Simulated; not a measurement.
# CsGa: one candidate of a structure search

Where does this trial cell of CsGa go when cell and atoms are let free?

Computed with an electronic-structure code (DFT PBE, scalar-relativistic, plane waves, PAW, unless a step's input says otherwise).

3 further runs of the same task are left out: 2 that didn't finish, 1 set aside as unsound or not needed.

## (1) The starting structure

It takes space group P4/nmm (No. 129, tetragonal). Conventional cell: a = 5.154 Å, b = 5.154 Å, c = 10.308 Å, α = 90.00°, β = 90.00°, γ = 90.00°. Cs (site symmetry 4mm) is surrounded by 4 Ga at 4.46 Å and 4 Cs at 4.46 Å. Ga (site symmetry 4mm) is surrounded by 4 Cs at 4.46 Å and 4 Ga at 4.46 Å.

As a file:

```xyz
4
Lattice="5.1542 0.0000 0.0000 0.0000 5.1542 0.0000 0.0000 0.0000 10.3084" Properties=species:S:1:pos:R:3 pbc="T T T"
Cs    0.0000    2.5771    1.2886
Cs    2.5771    0.0000    9.0199
Ga    0.0000    2.5771    6.4428
Ga    2.5771    0.0000    3.8657
```

Recipe of the guess: ordered superstructure of bcc (P4/nmm, No. 129). The dimensions are guesses.

## (2) Probe: one point on a coarse mesh

Input file input.yaml:

```yaml
crystal:
  lattice:
    - [5.15421798, 0.0, 0.0]
    - [0.0, 5.15421798, 0.0]
    - [0.0, 0.0, 10.30843595]
  atoms:
    - { symbol: Cs, position: [0.0, 0.5, 0.125] }
    - { symbol: Cs, position: [0.5, 0.0, 0.875] }
    - { symbol: Ga, position: [0.0, 0.5, 0.625] }
    - { symbol: Ga, position: [0.5, 0.0, 0.375] }
basis:
  ecutwfc: 420
kpoints:
  mp_grid: { grid: [4, 4, 2] }
hamiltonian:
  xc: pbe
scf:
  occupations: { method: gaussian, width: 0.1 }
  lower_state_search: "off"
output:
  forces: true
  stress: true
  eigenvalues: true
```

Run with:

```
$ dft run input.yaml --threads 1 --pin off --max-ram 2048MiB --backend cpu --events-out ev --progress --plain --runs-dir out
```

What it wrote, shortened:

```text
Warning: RAYON_NUM_THREADS=1 ignored (pool sized by the plan → 1); use --threads N
[...]
Pseudopotentials: kind: paw
Pseudopotential: Cs, paw, valence charge 9, recommended cutoff 420 eV (normal), Cs.paw
Pseudopotential: Ga, paw, valence charge 13, recommended cutoff 420 eV (normal), Ga.paw
Functional definition: PBE
[...]
Crystal: 4 atoms, lattice volume = 273.854 Å³
Basis set: ecut = 420 eV, 5387 PW (Γ), exchange–correlation on 72×72×144 points (8 copies of the dense FFT grid, shifted against one another)
Bands: 27, of which v1, the nominal top of the filled ones, is band 22 counted from 1 (21 counted from 0)
Symmetry: 16 space group operations
Space group: P4/nmm (ITA 129), of the structure as read, at distance tolerance 6.5e-5 Å
[...]
SCF converged after 10 iterations
Free energy (F): -18905.051247 eV
[...]
E sigma→0 (E₀):  -18905.041160 eV
Entropy (-TS):   -0.020174 eV (-5.043 meV/atom)
Fermi energy:    2.749745 eV
[...]
--- Forces (eV/Å), atoms counted from 1 ---
  atom   1  Cs     0.00000000     0.00000000     0.63578939
  atom   2  Cs     0.00000000     0.00000000    -0.63578939
  atom   3  Ga     0.00000000     0.00000000    -0.22116948
  atom   4  Ga     0.00000000     0.00000000     0.22116948
[...]
--- Stress (GPa, compression-positive) ---
       -0.949509       0.000000       0.000000
        0.000000      -0.949509       0.000000
        0.000000       0.000000      -1.803796
  P = ⅓ Tr σ = -1.2343 GPa (-12.343 kbar)
--- Band table (eV; the first three rows and the last of 12) ---
[... band rows left out ...]
[...]
```

Wall time 5.4 s (1 thread of Arm Neoverse V2, shared host); peak memory 0.46 GiB.

The probe gives pressure -1.2 GPa, largest force 0.64 eV/Å, gap on this mesh none (metal). A guess like this is first relaxed loosely on the coarse mesh.

## (3) Coarse relaxation

input.yaml, as its differences from that of step 2:

```diff
@@ -23 +23,6 @@
   eigenvalues: true
+relax:
+  adjacent_minimum: "off"
+  f_tol: 0.04
+  max_steps: 70
+  cell: { stress_tol: 0.4 }
```

Run with:

```
$ dft run input.yaml --threads 1 --pin off --max-ram 2048MiB --backend cpu --events-out ev --progress --plain --runs-dir out
```

What it wrote:

```text
Warning: RAYON_NUM_THREADS=1 ignored (pool sized by the plan → 1); use --threads N
Engine: dft, aarch64-unknown-linux-gnu
[... 4 set-up lines as earlier in the session ...]
  parameter kappa = 0.804
  parameter beta = 0.06672455060314922
  exchange = pbe_x(kappa = kappa, mu = beta*pi^2/3)
  correlation = pbe_c(beta = beta)
Crystal: 4 atoms, lattice volume = 273.854 Å³
Basis set: ecut = 420 eV, 5387 PW (Γ), exchange–correlation on 72×72×144 points (8 copies of the dense FFT grid, shifted against one another)
Bands: 27, of which v1, the nominal top of the filled ones, is band 22 counted from 1 (21 counted from 0)
[... 2 set-up lines as earlier in the session ...]
k-points: 12 of 32
Non-local potential: Cs, projectors of the file, l = 0: 3, l = 1: 2, l = 2: 2, l = 3: 2
Non-local potential: Ga, projectors of the file, l = 0: 2, l = 1: 2, l = 2: 3, l = 3: 1
PAW form: soft (Blöchl's): semilocal exchange-correlation on the pseudo side does not see the compensation charge
PAW one-centre angular grid: Cs, 194 points (default); XC on 64 Gauss nodes
PAW one-centre angular grid: Ga, 590 points (default); XC on 64 Gauss nodes
Initial density: superposition of atomic densities (neutral atoms: chi_scale 0, normalization atom), corrected by the library's trained network
Initial wavefunctions: pseudopotential atomic-orbital guess
Functional: x = pbe(κ = 0.804, μ = 0.2195149727645171), c = pbe(β = 0.06672455060314922)
SCF iter   1: F=—  HF=-18905.056624 eV  |F-HF|=—  |Δ(HF+E_count)|=         —  Δρ=1.75e-3  dr2=1.09e-1  ethr=1.77e-3  ⟨swp⟩=7.0  Hψ=1458  notcnv=0
preconditioner: auto → Kerker (q_TF=auto, 2.012 Å⁻¹)  [metal: Δε(μ)=0.082 eV  Ē_g=3.847 eV  σ=0.100 eV  W_gap=0.44  n_scr=38 (ndim 8)  ℏωp=6.3 eV  f_vac=0.000  D(μ)=4.21/eV (n_scr^D=16)]
SCF iter   2: F=—  HF=-18905.054799 eV  |F-HF|=—  |Δ(HF+E_count)|=   1.82e-3  Δρ=1.16e-3  dr2=4.10e-2  ethr=2.48e-4  ⟨swp⟩=1.2  Hψ=423  notcnv=0
SCF iter   3: F=—  HF=-18905.053306 eV  |F-HF|=—  |Δ(HF+E_count)|=   1.49e-3  Δρ=7.98e-4  dr2=1.18e-2  ethr=9.32e-5  ⟨swp⟩=2.7  Hψ=569  notcnv=0
SCF iter   4: F=—  HF=-18905.051428 eV  |F-HF|=—  |Δ(HF+E_count)|=   1.88e-3  Δρ=3.44e-4  dr2=3.42e-3  ethr=2.67e-5  ⟨swp⟩=2.7  Hψ=513  notcnv=0
SCF iter   5: F=—  HF=-18905.051106 eV  |F-HF|=—  |Δ(HF+E_count)|=   3.23e-4  Δρ=1.57e-4  dr2=1.52e-4  ethr=7.78e-6  ⟨swp⟩=1.9  Hψ=352  notcnv=0
SCF iter   6: F=—  HF=-18905.051205 eV  |F-HF|=—  |Δ(HF+E_count)|=   9.91e-5  Δρ=6.31e-5  dr2=5.65e-5  ethr=3.45e-7  ⟨swp⟩=2.0  Hψ=578  notcnv=0
SCF iter   7: F=—  HF=-18905.051249 eV  |F-HF|=—  |Δ(HF+E_count)|=   4.39e-5  Δρ=2.75e-5  dr2=1.95e-5  ethr=1.28e-7  ⟨swp⟩=2.0  Hψ=409  notcnv=0
SCF iter   8: F=—  HF=-18905.051247 eV  |F-HF|=—  |Δ(HF+E_count)|=   1.53e-6  Δρ=1.19e-5  dr2=3.71e-6  ethr=4.42e-8  ⟨swp⟩=1.8  Hψ=379  notcnv=0
SCF iter   9: F=—  HF=-18905.051247 eV  |F-HF|=—  |Δ(HF+E_count)|=   4.48e-7  Δρ=3.66e-6  dr2=3.50e-7  ethr=8.44e-9  ⟨swp⟩=1.8  Hψ=400  notcnv=0
SCF iter  10: F=-18905.051247 eV  HF=-18905.051247 eV  |F-HF|=6.37e-10  |Δ(HF+E_count)|=   3.09e-8  Δρ=6.04e-7  dr2=2.95e-9  ethr=2.27e-10  ⟨swp⟩=7.9  Hψ=1548  notcnv=0
SCF 1 converged in 10 iterations: F = -18905.051247 eV  dr2 = 2.95e-9
relax step   1: F+E_penalty+E_count = -18905.05124653 eV  Δ(F+E_penalty+E_count) = +0.000e0 eV  max|allowed force component| = 6.358e-1 eV/Å  Δτ_max = 0.0000 Å  P = -1.234 GPa  Ω = 273.854 Å³  (10 SCF iters, dr2 threshold 1.00e-7 eV, accepted)
Crystal: 4 atoms, lattice volume = 262.422 Å³
Basis set: ecut = 420 eV, 5105 PW (Γ), exchange–correlation on 72×72×144 points (8 copies of the dense FFT grid, shifted against one another)
Initial density: handed on by an earlier stage of this run
Initial wavefunctions: those handed on with the density
iter 1 solved again at ethr=1.27e-4 eV; its pass at ethr=3.10e-3 eV (dr2=5.60e-2 eV) is discarded
SCF iter   1: F=—  HF=-18905.408304 eV  |F-HF|=—  |Δ(HF+E_count)|=         —  Δρ=3.38e-3  dr2=5.59e-2  ethr=1.27e-4  ⟨swp⟩=1.4  Hψ=1879  notcnv=0
preconditioner: auto → Resta (q_TF=auto, 2.026 Å⁻¹)  ε∞=3.7  [insulator: Δε(μ)=0.171 eV  Ē_g=3.955 eV  σ=0.100 eV  W_gap=0.53  n_scr=38 (ndim 8)  ℏωp=6.5 eV  f_vac=0.000  D(μ)=4.80/eV (n_scr^D=28)  ε∞_Penn≈3.7]
SCF iter   2: F=—  HF=-18905.394625 eV  |F-HF|=—  |Δ(HF+E_count)|=   1.37e-2  Δρ=1.38e-3  dr2=7.44e-3  ethr=1.27e-4  ⟨swp⟩=2.8  Hψ=542  notcnv=0
SCF iter   3: F=—  HF=-18905.392859 eV  |F-HF|=—  |Δ(HF+E_count)|=   1.77e-3  Δρ=2.97e-4  dr2=5.11e-4  ethr=1.69e-5  ⟨swp⟩=2.1  Hψ=556  notcnv=0
SCF iter   4: F=—  HF=-18905.392832 eV  |F-HF|=—  |Δ(HF+E_count)|=   2.65e-5  Δρ=1.56e-4  dr2=7.52e-5  ethr=1.16e-6  ⟨swp⟩=2.0  Hψ=553  notcnv=0
SCF iter   5: F=—  HF=-18905.392905 eV  |F-HF|=—  |Δ(HF+E_count)|=   7.29e-5  Δρ=6.19e-5  dr2=1.71e-5  ethr=1.71e-7  ⟨swp⟩=2.0  Hψ=568  notcnv=0
SCF iter   6: F=—  HF=-18905.392899 eV  |F-HF|=—  |Δ(HF+E_count)|=   5.78e-6  Δρ=2.31e-5  dr2=2.86e-6  ethr=3.88e-8  ⟨swp⟩=2.0  Hψ=568  notcnv=0
SCF iter   7: F=-18905.392901 eV  HF=-18905.392901 eV  |F-HF|=6.39e-8  |Δ(HF+E_count)|=   1.88e-6  Δρ=4.68e-6  dr2=1.08e-7  ethr=9.09e-10  ⟨swp⟩=5.2  Hψ=1587  notcnv=0
SCF 2 converged in 7 iterations: F = -18905.392901 eV  dr2 = 1.08e-7
relax step   2: F+E_penalty+E_count = -18905.39290135 eV  Δ(F+E_penalty+E_count) = -3.417e-1 eV  max|allowed force component| = 5.760e-1 eV/Å  Δτ_max = 0.1653 Å  P = -1.410 GPa  Ω = 262.422 Å³  energy of the carried Pulay correction = +3.847e-4 eV  (7 SCF iters, dr2 threshold 4.00e-7 eV, accepted)
Crystal: 4 atoms, lattice volume = 244.895 Å³
Basis set: ecut = 420 eV, 4805 PW (Γ), exchange–correlation on 72×72×144 points (8 copies of the dense FFT grid, shifted against one another)
iter 1 solved again at ethr=2.27e-4 eV; its pass at ethr=3.10e-3 eV (dr2=9.99e-2 eV) is discarded
SCF iter   1: F=—  HF=-18905.848862 eV  |F-HF|=—  |Δ(HF+E_count)|=         —  Δρ=4.68e-3  dr2=9.92e-2  ethr=2.27e-4  ⟨swp⟩=1.2  Hψ=1946  notcnv=0
preconditioner: auto → Resta (q_TF=auto, 2.049 Å⁻¹)  ε∞=2.5  [insulator: Δε(μ)=0.106 eV  Ē_g=12.261 eV  σ=0.100 eV  W_gap=0.54  n_scr=38 (ndim 8)  ℏωp=15.0 eV  f_vac=0.000  D(μ)=5.86/eV (n_scr^D=38)  ε∞_Penn≈2.5]
SCF iter   2: F=—  HF=-18905.823844 eV  |F-HF|=—  |Δ(HF+E_count)|=   2.50e-2  Δρ=1.77e-3  dr2=1.04e-2  ethr=2.25e-4  ⟨swp⟩=3.2  Hψ=620  notcnv=0
preconditioner: auto → Kerker (q_TF=auto, 2.049 Å⁻¹)  [metal: Δε(μ)=0.092 eV  Ē_g=8.334 eV  σ=0.100 eV  W_gap=0.47  n_scr=38 (ndim 8)  ℏωp=10.6 eV  f_vac=0.000  D(μ)=5.91/eV (n_scr^D=38)]
SCF iter   3: F=—  HF=-18905.821820 eV  |F-HF|=—  |Δ(HF+E_count)|=   2.02e-3  Δρ=6.30e-4  dr2=2.73e-3  ethr=2.37e-5  ⟨swp⟩=2.9  Hψ=564  notcnv=0
SCF iter   4: F=—  HF=-18905.821771 eV  |F-HF|=—  |Δ(HF+E_count)|=   4.91e-5  Δρ=3.68e-4  dr2=2.43e-4  ethr=6.20e-6  ⟨swp⟩=2.0  Hψ=567  notcnv=0
SCF iter   5: F=—  HF=-18905.821601 eV  |F-HF|=—  |Δ(HF+E_count)|=   1.70e-4  Δρ=1.17e-4  dr2=7.35e-5  ethr=5.52e-7  ⟨swp⟩=2.0  Hψ=570  notcnv=0
SCF iter   6: F=—  HF=-18905.821612 eV  |F-HF|=—  |Δ(HF+E_count)|=   1.14e-5  Δρ=3.12e-5  dr2=5.85e-6  ethr=1.67e-7  ⟨swp⟩=2.3  Hψ=486  notcnv=0
SCF iter   7: F=—  HF=-18905.821616 eV  |F-HF|=—  |Δ(HF+E_count)|=   3.82e-6  Δρ=8.62e-6  dr2=6.18e-7  ethr=1.33e-8  ⟨swp⟩=2.6  Hψ=582  notcnv=0
SCF iter   8: F=-18905.821616 eV  HF=-18905.821616 eV  |F-HF|=9.87e-9  |Δ(HF+E_count)|=   3.26e-7  Δρ=2.60e-6  dr2=4.47e-8  ethr=9.09e-10  ⟨swp⟩=7.8  Hψ=1616  notcnv=0
SCF 3 converged in 8 iterations: F = -18905.821616 eV  dr2 = 4.47e-8
relax step   3: F+E_penalty+E_count = -18905.82161625 eV  Δ(F+E_penalty+E_count) = -4.287e-1 eV  max|allowed force component| = 5.125e-1 eV/Å  Δτ_max = 0.1950 Å  P = -1.568 GPa  Ω = 244.895 Å³  energy of the carried Pulay correction = +1.008e-3 eV  (8 SCF iters, dr2 threshold 4.00e-7 eV, accepted)
[... from here on, the SCF cycles and remarks between the steps are left out ...]
relax step   4: F+E_penalty+E_count = -18906.27206072 eV  Δ(F+E_penalty+E_count) = -4.504e-1 eV  max|allowed force component| = 3.699e-1 eV/Å  Δτ_max = 0.1997 Å  P = -1.554 GPa  Ω = 224.365 Å³  energy of the carried Pulay correction = +1.793e-3 eV  (8 SCF iters, dr2 threshold 4.00e-7 eV, accepted)
relax step   5: F+E_penalty+E_count = -18906.60222633 eV  Δ(F+E_penalty+E_count) = -3.302e-1 eV  max|allowed force component| = 5.923e-2 eV/Å  Δτ_max = 0.1971 Å  P = -0.855 GPa  Ω = 199.137 Å³  energy of the carried Pulay correction = +2.853e-3 eV  (8 SCF iters, dr2 threshold 4.00e-7 eV, accepted)
relax step   6: F+E_penalty+E_count = -18906.75723563 eV  Δ(F+E_penalty+E_count) = -1.550e-1 eV  max|allowed force component| = 2.220e-1 eV/Å  Δτ_max = 0.0905 Å  P = -0.090 GPa  Ω = 180.978 Å³  energy of the carried Pulay correction = +3.688e-3 eV  (8 SCF iters, dr2 threshold 4.00e-7 eV, accepted)
relax step   7: F+E_penalty+E_count = -18906.89760803 eV  Δ(F+E_penalty+E_count) = -1.404e-1 eV  max|allowed force component| = 3.697e-1 eV/Å  Δτ_max = 0.0770 Å  P = +0.716 GPa  Ω = 169.663 Å³  energy of the carried Pulay correction = +4.243e-3 eV  (8 SCF iters, dr2 threshold 4.00e-7 eV, accepted)
relax step   8: F+E_penalty+E_count = -18907.13659433 eV  Δ(F+E_penalty+E_count) = -2.390e-1 eV  max|allowed force component| = 9.122e-2 eV/Å  Δτ_max = 0.1946 Å  P = +0.342 GPa  Ω = 166.403 Å³  energy of the carried Pulay correction = +4.408e-3 eV  (10 SCF iters, dr2 threshold 4.00e-7 eV, accepted)
relax step   9: F+E_penalty+E_count = -18907.21803823 eV  Δ(F+E_penalty+E_count) = -8.144e-2 eV  max|allowed force component| = 1.637e-1 eV/Å  Δτ_max = 0.0778 Å  P = +0.144 GPa  Ω = 165.325 Å³  energy of the carried Pulay correction = +4.463e-3 eV  (8 SCF iters, dr2 threshold 4.00e-7 eV, accepted)
relax step  10: F+E_penalty+E_count = -18907.26544598 eV  Δ(F+E_penalty+E_count) = -4.741e-2 eV  max|allowed force component| = 3.777e-2 eV/Å  Δτ_max = 0.1038 Å  P = +0.079 GPa  Ω = 167.889 Å³  energy of the carried Pulay correction = +4.332e-3 eV  (7 SCF iters, dr2 threshold 4.00e-7 eV, accepted)
relax step  11: F+E_penalty+E_count = -18907.27322254 eV  Δ(F+E_penalty+E_count) = -7.777e-3 eV  max|allowed force component| = 1.810e-2 eV/Å  Δτ_max = 0.0776 Å  P = +0.133 GPa  Ω = 169.974 Å³  energy of the carried Pulay correction = +4.227e-3 eV  (9 SCF iters, accepted)
relax step  12: F+E_penalty+E_count = -18907.26352327 eV  Δ(F+E_penalty+E_count) = +9.699e-3 eV  max|allowed force component| = 1.294e-1 eV/Å  Δτ_max = 0.0228 Å  P = -0.390 GPa  Ω = 177.420 Å³  energy of the carried Pulay correction = +3.859e-3 eV  (9 SCF iters, rejected (line search))
relax step  13: F+E_penalty+E_count = -18907.27396607 eV  Δ(F+E_penalty+E_count) = -7.435e-4 eV  max|allowed force component| = 6.520e-3 eV/Å  Δτ_max = 0.0130 Å  P = -0.018 GPa  Ω = 172.457 Å³  energy of the carried Pulay correction = +4.103e-3 eV  (9 SCF iters, accepted)
Basis set: ecut = 420 eV, 3407 PW (Γ), exchange–correlation on 54×54×160 points (8 copies of the dense FFT grid, shifted against one another)
Initial wavefunctions: pseudopotential atomic-orbital guess (no wavefunctions were taken with the density)
iter 1 solved again at ethr=5.61e-6 eV; its pass at ethr=3.10e-3 eV (dr2=2.47e-3 eV) is discarded
SCF iter   1: F=—  HF=-18907.264043 eV  |F-HF|=—  |Δ(HF+E_count)|=         —  Δρ=5.87e-4  dr2=6.00e-5  ethr=5.61e-6  ⟨swp⟩=2.5  Hψ=2196  notcnv=0
preconditioner: auto → LDOS  [insulator: Δε(μ)=0.280 eV  Ē_g=12.487 eV  σ=0.100 eV  W_gap=0.79  n_scr=28 (ndim 8)  ℏωp=17.9 eV  f_vac=0.106  D(μ)=1.34/eV (n_scr^D=4)  ε∞_Penn≈3.1  β→1.0]
SCF iter   2: F=—  HF=-18907.272795 eV  |F-HF|=—  |Δ(HF+E_count)|=   8.75e-3  Δρ=1.28e-4  dr2=7.97e-5  ethr=1.36e-7  ⟨swp⟩=2.1  Hψ=584  notcnv=0
SCF iter   3: F=—  HF=-18907.272756 eV  |F-HF|=—  |Δ(HF+E_count)|=   3.93e-5  Δρ=6.77e-5  dr2=5.47e-6  ethr=1.36e-7  ⟨swp⟩=2.0  Hψ=566  notcnv=0
SCF iter   4: F=—  HF=-18907.272767 eV  |F-HF|=—  |Δ(HF+E_count)|=   1.17e-5  Δρ=1.60e-5  dr2=5.95e-7  ethr=1.24e-8  ⟨swp⟩=2.0  Hψ=565  notcnv=0
SCF iter   5: F=—  HF=-18907.272775 eV  |F-HF|=—  |Δ(HF+E_count)|=   7.58e-6  Δρ=4.26e-6  dr2=2.01e-7  ethr=1.35e-9  ⟨swp⟩=2.6  Hψ=590  notcnv=0
SCF iter   6: F=—  HF=-18907.272775 eV  |F-HF|=—  |Δ(HF+E_count)|=   1.05e-7  Δρ=1.09e-6  dr2=6.43e-9  ethr=4.56e-10  ⟨swp⟩=2.0  Hψ=421  notcnv=0
SCF iter   7: F=-18907.272775 eV  HF=-18907.272775 eV  |F-HF|=2.62e-10  |Δ(HF+E_count)|=   3.43e-9  Δρ=3.81e-7  dr2=9.14e-10  ethr=5.82e-12  ⟨swp⟩=5.2  Hψ=1292  notcnv=0
SCF 14 converged in 7 iterations: F = -18907.272775 eV  dr2 = 9.14e-10
relax step  14: F+E_penalty+E_count = -18907.27277492 eV  Δ(F+E_penalty+E_count) = +1.191e-3 eV  max|allowed force component| = 6.338e-3 eV/Å  Δτ_max = 0.0000 Å  P = -0.009 GPa  Ω = 172.457 Å³  stress off target by 2.65e-2 GPa  SCF on the basis re-selected at this cell (its energy is not comparable with the rows above)  (7 SCF iters)
basis re-selected at this cell: Δ(F+E_penalty+E_count) = +1.191e-3 eV, ΔP = +0.009 GPa vs the last step (what re-selecting the basis moved, of the pressure what is left beyond the Pulay correction that the steps carried, after the strain that the cell walked since its last selection, with what the two solves' SCF thresholds leave and, on support functions, any second-order correction that the steps lacked; it is no measure of the basis error at this ecutwfc). The dense FFT grid was sized anew with the basis: this SCF ran on 27×27×80 points, the steps before it on 36×36×72, so part of this shift can come from that change (see relax.cell in the input reference). This SCF's stress stands 2.65e-2 GPa from its target on what of the cell is left free (relax.cell.stress_tol is 4.00e-1 GPa) and its largest allowed force component is 6.34e-3 eV/Å (relax.f_tol is 4.00e-2 eV/Å): within both
SCF converged after 7 iterations
Free energy (F): -18907.272775 eV
Harris-Foulkes:  -18907.272775 eV  (|F-HF|=2.62e-10)
Internal energy: -18907.266040 eV  (E = F + TS)
E sigma→0 (E₀):  -18907.269408 eV
Entropy (-TS):   -0.006735 eV (-1.684 meV/atom)
Fermi energy:    5.840073 eV
--- Per-component energies (eV) ---
  E_band       = -275.924331
  E_kinetic    = 512.815141
  E_local      = -7958.734395  (includes V_loc(G=0)·N_el)
  E_nonlocal   = 903.782998
  E_hartree    = 3742.442740
  E_xc         = -486.033556
  E_vxc        = -367.414288  (∫ρ·V_xc dr)
  E_paw        = -14103.620136  (= ΣΔE_a)
  E_vpaw       = -851.260285  (= ΣTr[D̂ρ^β])
  E_aug_tail   = -0.000245  (compensation charges beyond the density's cutoff)
  E_ewald      = -1517.918588
  E_smearing   = -0.006735  (= −TS)
  E_closure    = -0.000000  (closes the sum)
  Σ components = -18907.272775   (vs F -18907.272775, Δ=0.00e0)
--- Forces (eV/Å), atoms counted from 1 ---
  atom   1  Cs     0.00000000     0.00000000     0.00217613
  atom   2  Cs     0.00000000     0.00000000    -0.00217613
  atom   3  Ga     0.00000000     0.00000000     0.00633750
  atom   4  Ga     0.00000000     0.00000000    -0.00633750
  max |Σ_I F_I| component: 8.67e-19 eV/Å
--- Stress (GPa, compression-positive) ---
       -0.026493       0.000000       0.000000
        0.000000      -0.026493       0.000000
        0.000000       0.000000       0.025032
  P = ⅓ Tr σ = -0.0093 GPa (-0.093 kbar)
--- Band table (eV; the first three rows and the last of 12) ---
  k-point 0: bands = ["-17.7146", "-17.7125", "-8.8507", "-8.8146", "-8.7338", "-8.7282", "-8.7213", "-8.7213", "-8.7034", "-8.7034", "-8.6239", "-8.5612", "-4.7507", "-4.5545", "-3.9215", "-3.9215", "-3.9161", "-3.9161", "-2.1027", "2.7829", "4.6538", "6.4020", "6.4750", "7.1252", "7.1252", "7.3381", "7.4236"]
  k-point 1: bands = ["-17.7142", "-17.7129", "-8.8507", "-8.8146", "-8.7338", "-8.7282", "-8.7213", "-8.7213", "-8.7034", "-8.7034", "-8.6239", "-8.5612", "-4.6964", "-4.6168", "-3.9195", "-3.9195", "-3.9181", "-3.9181", "-2.0845", "2.6852", "5.1871", "5.3802", "6.9887", "7.1285", "7.1285", "7.4598", "7.4927"]
  k-point 2: bands = ["-17.6451", "-17.6436", "-8.8463", "-8.7951", "-8.7731", "-8.7559", "-8.7513", "-8.6745", "-8.6732", "-8.6721", "-8.6351", "-8.5767", "-4.6747", "-4.6645", "-4.5706", "-4.4465", "-3.8503", "-3.8466", "-1.5498", "2.4446", "4.5902", "5.4104", "6.4895", "7.1079", "7.7617", "7.9483", "8.2786"]
  k-point 11: bands = ["-17.4385", "-17.4385", "-8.7656", "-8.7656", "-8.7320", "-8.7320", "-8.7144", "-8.7144", "-8.6879", "-8.6879", "-8.6756", "-8.6756", "-5.0303", "-5.0303", "-5.0276", "-5.0276", "-4.1684", "-4.1684", "1.6059", "1.6059", "3.6671", "3.6671", "5.5586", "5.5586", "7.2847", "7.2847", "8.3216"]
--- Relaxed structure (13 steps of the walk, 12 accepted, 1 SCFs on fresh bases) ---
  F+E_penalty+E_count = -18907.27277492 eV   max|allowed force component| = 6.338e-3 eV/Å   (the final SCF, on the basis selected at the relaxed cell)
  cell:  # Å, volume = 172.4575 Å³
    - [3.8609870290658104, 3.6686678648711244e-33, 0.0]
    - [-1.070028127254078e-33, 3.8609870290658104, 0.0]
    - [0.0, 0.0, 11.568720707480503]
  atoms:
    - { symbol: Cs, position: [6.3037038756999e-36, 0.5, 0.22290747807269912] }
    - { symbol: Cs, position: [0.5, 4.48831014015103e-36, 0.7770925219273008] }
    - { symbol: Ga, position: [3.195640329461172e-35, 0.5, 0.5429740181638314] }
    - { symbol: Ga, position: [0.5, -7.626478205622428e-36, 0.4570259818361687] }
```

It took 82 s on 1 thread of Arm Neoverse V2, shared host; peak memory 0.49 GiB.

Relaxation path:

| step | energy from step 1 (eV/cell) | largest force component (eV/Å) | pressure (GPa) | volume (Å³) |
| --- | --- | --- | --- | --- |
| 1 | 0.0000 | 0.6358 | -1.23 | 273.85 |
| 2 | -0.3417 | 0.5760 | -1.41 | 262.42 |
| 3 | -0.7704 | 0.5125 | -1.57 | 244.90 |
| 4 | -1.2208 | 0.3699 | -1.55 | 224.36 |
| 5 | -1.5510 | 0.0592 | -0.86 | 199.14 |
| 6 | -1.7060 | 0.2220 | -0.09 | 180.98 |
| 7 | -1.8464 | 0.3697 | 0.72 | 169.66 |
| 8 | -2.0853 | 0.0912 | 0.34 | 166.40 |
| 9 | -2.1668 | 0.1637 | 0.14 | 165.32 |
| 10 | -2.2142 | 0.0378 | 0.08 | 167.89 |
| 11 | -2.2220 | 0.0181 | 0.13 | 169.97 |
| 12 | -2.2123 | 0.1294 | -0.39 | 177.42 |
| 13 | -2.2227 | 0.0065 | -0.02 | 172.46 |
| 14 | -2.2215 | 0.0063 | -0.01 | 172.46 |

Step 1 is the start. Step 14 repeats the geometry before it on a plane-wave basis chosen anew for that cell, so its energy need not be comparable with the rows above. Step 12 was tried and not accepted.

|  | before | after | change |
| --- | --- | --- | --- |
| a (Å) | 5.154 | 3.861 | -25.1 % |
| b (Å) | 5.154 | 3.861 | -25.1 % |
| c (Å) | 10.308 | 11.569 | +12.2 % |
| volume (Å³/atom) | 68.46 | 43.11 | -37.0 % |
| shortest distance (Å) | 4.464 | 2.906 | -34.9 % |
| space group (0.01 Å) | P4/nmm | P4/nmm | same |

Forces and stress were held to the start's 16 operations: a distortion of lower symmetry was not tested.

(Continued in part 2 of 2.)
